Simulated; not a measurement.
# KF (P6_3/mmc, relaxed from the wurtzite prototype): testing the settings of Wannier runs, part 2 of 2

Which of these Wannier inputs for KF (P6_3/mmc, relaxed from the wurtzite prototype) end well? Each is run as it stands.

Plane waves, PAW; the settings change from run to run, as each input shows. The steps go on from the part before.

### Step 4. Input 3

File input.yaml:

```yaml
crystal:
  lattice:
    - [4.4850022171, 0.0, 0.0]
    - [-2.2425011086, 3.8841258561, 0.0]
    - [0.0, 0.0, 5.2712956397]
  atoms:
    - { symbol: K, position: [0.3333333333, 0.6666666667, -0.0625] }
    - { symbol: K, position: [0.6666666667, 0.3333333333, 0.4375] }
    - { symbol: F, position: [0.3333333333, 0.6666666667, 0.4375] }
    - { symbol: F, position: [0.6666666667, 0.3333333333, 0.9375] }
kpoints:
  mp_grid: { grid: [6, 6, 4] }
  band_path:
    path:
      - [[0.0, 0.0, 0.0], [0.5, 8.835728272708e-18, 0.0], [0.3333333333333, 0.3333333333333, 0.0], [0.0, 0.0, 0.0], [0.0, 0.0, 0.5], [0.5, 8.835728272708e-18, 0.5], [0.3333333333333, 0.3333333333333, 0.5], [0.0, 0.0, 0.5]]
      - [[0.5, 8.835728272708e-18, 0.5], [0.5, 8.835728272708e-18, 0.0]]
      - [[0.3333333333333, 0.3333333333333, 0.5], [0.3333333333333, 0.3333333333333, 0.0]]
    npoints: 10
hamiltonian:
  xc: pbe
scf:
  occupations: { method: fixed }
  n_extra_bands: 8
output:
  forces: false
  stress: false
  eigenvalues: true
  wannier:
    kmesh: [6, 6, 4]
    projections: [{ species: K, l: s, shell: 4 }, { species: F, l: p, shell: 2 }]
    minimise: true
    write_hr: true
    conv_tol: 1.0e-08
    max_iter: 1000
    disentanglement: { window: [-9.79, 17.6], frozen_window: [-6.79, 6.4] }
  write_density: true
  write_potential: true
  elf: true
  volumetric_format: npy
```

Command:

```sh
$ dft run input.yaml --threads 4 --pin off --max-ram 3686MiB --backend cpu --events-out ev --progress --plain --runs-dir out
```

Standard output:

```text
Warning: RAYON_NUM_THREADS=4 ignored (pool sized by the plan → 4); use --threads N
scf.n_extra_bands = 8 over 16 filled bands (N_el = 32.0): the run solves 24 bands
Engine: dft, aarch64-unknown-linux-gnu
Pseudopotentials: kind: paw
Pseudopotential: K, paw, valence charge 9, recommended cutoff 420 eV (normal), K.paw
Pseudopotential: F, paw, valence charge 7, recommended cutoff 420 eV (normal), F.paw
Functional definition: PBE
  parameter kappa = 0.804
  parameter beta = 0.06672455060314922
  exchange = pbe_x(kappa = kappa, mu = beta*pi^2/3)
  correlation = pbe_c(beta = beta)
Crystal: 4 atoms, lattice volume = 91.828 Å³
Basis set: ecut = 420 eV, 1835 PW (Γ)
Bands: 24, of which v1, the nominal top of the filled ones, is band 16 counted from 1 (15 counted from 0)
Symmetry: 24 space group operations
Space group: P63/mmc (ITA 194), of the structure as read, at distance tolerance 4.5e-5 Å
k-points: 21 of 144
Non-local potential: K, projectors of the file, l = 0: 3, l = 1: 2, l = 2: 2
Non-local potential: F, projectors of the file, l = 0: 2, l = 1: 2, l = 2: 1
PAW form: soft (Blöchl's): semilocal exchange-correlation on the pseudo side does not see the compensation charge
PAW one-centre angular grid: K, 110 points (default); XC on 64 Gauss nodes
PAW one-centre angular grid: F, 110 points (default); XC on 64 Gauss nodes
Initial density: superposition of atomic densities (neutral atoms: chi_scale 0, normalization atom), corrected by the library's trained network
Initial wavefunctions: pseudopotential atomic-orbital guess
Functional: x = pbe(κ = 0.804, μ = 0.2195149727645171), c = pbe(β = 0.06672455060314922)
SCF iter   1: F=—  HF=-4697.447461 eV  |F-HF|=—  |Δ(HF+E_count)|=         —  Δρ=6.94e-4  dr2=5.12e-4  ethr=1.77e-3  ⟨swp⟩=4.8  Hψ=2047  notcnv=0  defer=117
preconditioner: auto → Resta (q_TF=auto, 2.289 Å⁻¹)  ε∞=2.4  [insulator: Δε(μ)=5.373 eV  Ē_g=17.130 eV  n_scr=20 (ndim 8)  ℏωp=20.5 eV  f_vac=0.265  ε∞_Penn≈2.4]
SCF iter   2: F=—  HF=-4697.447178 eV  |F-HF|=—  |Δ(HF+E_count)|=   2.83e-4  Δρ=5.77e-4  dr2=1.84e-4  ethr=1.60e-6  ⟨swp⟩=2.5  Hψ=1058  notcnv=0  defer=126
SCF iter   3: F=—  HF=-4697.447395 eV  |F-HF|=—  |Δ(HF+E_count)|=   2.17e-4  Δρ=1.90e-4  dr2=4.58e-5  ethr=5.76e-7  ⟨swp⟩=2.0  Hψ=615  notcnv=0  defer=123
SCF iter   4: F=—  HF=-4697.447636 eV  |F-HF|=—  |Δ(HF+E_count)|=   2.40e-4  Δρ=7.41e-5  dr2=6.98e-6  ethr=1.43e-7  ⟨swp⟩=2.6  Hψ=740  notcnv=0  defer=124
SCF iter   5: F=—  HF=-4697.447642 eV  |F-HF|=—  |Δ(HF+E_count)|=   6.47e-6  Δρ=4.29e-5  dr2=1.20e-6  ethr=2.18e-8  ⟨swp⟩=2.0  Hψ=699  notcnv=0  defer=124
SCF iter   6: F=-4697.447643 eV  HF=-4697.447643 eV  |F-HF|=3.94e-9  |Δ(HF+E_count)|=   1.93e-7  Δρ=2.46e-6  dr2=5.46e-9  ethr=3.13e-10  ⟨swp⟩=6.7  Hψ=2700  notcnv=0
SCF 1 converged in 6 iterations: F = -4697.447643 eV  dr2 = 5.46e-9
NSCF: frozen V_eff on 93 k-points
NSCF: frozen V_eff on 25 k-points
the Wannier pass solved 25 of the 144 points of its mesh, and has the states at the others by symmetry: states obtained by the crystal's operations at points that were solved too leave a residual of 3.17e-13 eV (read by the count's bands and the next), within 5.56e-6 eV
NSCF: frozen V_eff on 25 k-points
the Wannier pass solved 25 of the 144 points of its mesh, and has the states at the others by symmetry: states obtained by the crystal's operations at points that were solved too leave a residual of 4.94e-13 eV (read by the count's bands and the next), within 5.56e-6 eV
NSCF: frozen V_eff on 25 k-points
the Wannier pass solved 25 of the 144 points of its mesh, and has the states at the others by symmetry: states obtained by the crystal's operations at points that were solved too leave a residual of 3.27e-13 eV (read by the count's bands and the next), within 5.56e-6 eV
SCF converged after 6 iterations
Free energy (F): -4697.447643 eV
Harris-Foulkes:  -4697.447643 eV  (|F-HF|=3.94e-9)
Internal energy: -4697.447643 eV  (E = F + TS)
E sigma→0 (E₀):  -4697.447643 eV
Fermi energy:    0.214358 eV
--- Per-component energies (eV) ---
  E_band       = -291.619598
  E_kinetic    = 924.659299
  E_local      = -2610.784299  (includes V_loc(G=0)·N_el)
  E_nonlocal   = 171.953050
  E_hartree    = 975.023468
  E_xc         = -432.849025
  E_vxc        = -538.055591  (∫ρ·V_xc dr)
  E_paw        = -1964.409283  (= ΣΔE_a)
  E_vpaw       = -189.442423  (= ΣTr[D̂ρ^β])
  E_aug_tail   = 0.004105  (compensation charges beyond the density's cutoff)
  E_ewald      = -1761.044957
  E_smearing   = -0.000000  (= −TS)
  E_closure    = 0.000000  (closes the sum)
  Σ components = -4697.447643   (vs F -4697.447643, Δ=0.00e0)
--- Band table (eV; the first three rows and the last of 21) ---
  k-point 0: bands = ["-25.9615", "-25.8476", "-18.4725", "-18.4478", "-9.7347", "-9.5144", "-9.5144", "-9.3294", "-9.3294", "-9.2187", "-0.1000", "-0.1000", "-0.0912", "-0.0912", "0.0582", "0.2144", "5.5968", "10.1076", "10.7090", "10.7090", "11.1505", "11.1505", "11.3958", "12.1517"]
  k-point 1: bands = ["-25.9434", "-25.8628", "-18.4839", "-18.4660", "-9.5919", "-9.4867", "-9.4867", "-9.3558", "-9.3558", "-9.2219", "-0.1133", "-0.1130", "-0.1130", "-0.1061", "-0.1061", "-0.0340", "6.0641", "8.7866", "10.7689", "10.7689", "11.7035", "11.7035", "11.8077", "11.8077"]
  k-point 2: bands = ["-25.9017", "-25.9017", "-18.4896", "-18.4896", "-9.4205", "-9.4205", "-9.4205", "-9.4205", "-9.3359", "-9.3359", "-0.2743", "-0.2743", "-0.1236", "-0.1236", "-0.1236", "-0.1236", "7.2152", "7.2152", "11.1319", "11.1319", "11.1319", "11.1319", "12.9425", "12.9425"]
  k-point 20: bands = ["-25.8843", "-25.8843", "-18.5507", "-18.5507", "-9.5155", "-9.5155", "-9.4128", "-9.4128", "-9.2275", "-9.2275", "-0.4189", "-0.4189", "-0.0867", "-0.0867", "0.0491", "0.0491", "8.1664", "8.1664", "10.5889", "10.5889", "11.7291", "11.7291", "11.7408", "11.7408"]
Wannier search: line search 1 of at most 1000: gauge-dependent spread (as the search counts it) 0.0959366 Å², largest recent change 2.0e-2 Å² and fall left 1.7e-6 Å² against conv_tol 1.0e-8 Å², 0 stops escaped
```

It took 9.7 s on 4 threads of Arm Neoverse V1, shared host; peak memory 0.48 GiB.

The windows are typed on the program's own energy scale, on which the last band filled by count tops at 0.21 eV.

The head of wannier.spreads.toml:

```toml
omega_i_ang2 = 10.228151553879854
omega_d_ang2 = 0.00025105986461750176
omega_od_ang2 = 0.09568121151692809
omega_total_ang2 = 10.3240838252614
least_projectability = -6.106226635438361e-16
b_vectors_match_mmn = true
n_iter = 7
converged = true
rejected_fitted_steps = 0
dis_converged = true
dis_n_iter = 46
dis_n_moved = 2
dis_level_miss = 0.0010215014402867018
```

The functions (centres in Å, on-site energies from the top of the filled bands):

| n | x | y | z | spread (Å²) | on-site (eV) | nearest atoms | distance (Å) |
| --- | --- | --- | --- | --- | --- | --- | --- |
| 1 | 0.000 | 0.000 | 0.988 | 3.014 | 8.101 | 12 atoms | 2.91 |
| 2 | 0.000 | 0.000 | 3.624 | 3.014 | 8.101 | 12 atoms | 2.91 |
| 3 | 0.000 | 2.589 | 2.306 | 0.723 | -0.263 | F3 | 0.00 |
| 4 | 0.000 | 2.573 | 2.306 | 0.712 | -0.232 | F3 | 0.02 |
| 5 | 0.000 | 2.606 | 2.306 | 0.712 | -0.232 | F3 | 0.02 |
| 6 | 2.243 | 1.295 | 4.942 | 0.723 | -0.263 | F4 | 0.00 |
| 7 | 2.243 | 1.312 | 4.942 | 0.712 | -0.232 | F4 | 0.02 |
| 8 | 2.243 | 1.278 | 4.942 | 0.712 | -0.232 | F4 | 0.02 |

Along the path each interpolated band stays within 0.00, 0.00, 0.00, 0.00, 0.00, 0.00, 0.50, 0.91 eV of the nearest computed level, from the lowest band up; bands outside the frozen window needn't match, and between the mesh's points a coarse mesh lets the others stray too.

The least projectability is 0.00: some state is hardly reached by the trial orbitals.

### Step 5. Summary

This closing draws on all 2 parts.

| input | settings | ended | result | time |
| --- | --- | --- | --- | --- |
| 1 | PBE, 8 functions, 7×7×7, window -9.79 to 17.6 eV, frozen -6.79 to 6.4 eV | converged | spread 10.75 Å² | 17 s |
| 2 | PBE, 8 functions, 6×6×4, window -12.24 to 15.42 eV, frozen -2.94 to 9.26 eV | converged | spread 13.59 Å² | 8.7 s |
| 3 | PBE, 8 functions, 6×6×4, window -9.79 to 17.6 eV, frozen -6.79 to 6.4 eV | converged | spread 10.32 Å² | 9.7 s |

**Reading.** 3 converged. Over the sound inputs the mean spread of a function spans 1.29 to 1.70 Å². These numbers test the settings; they aren't properties of the solid.
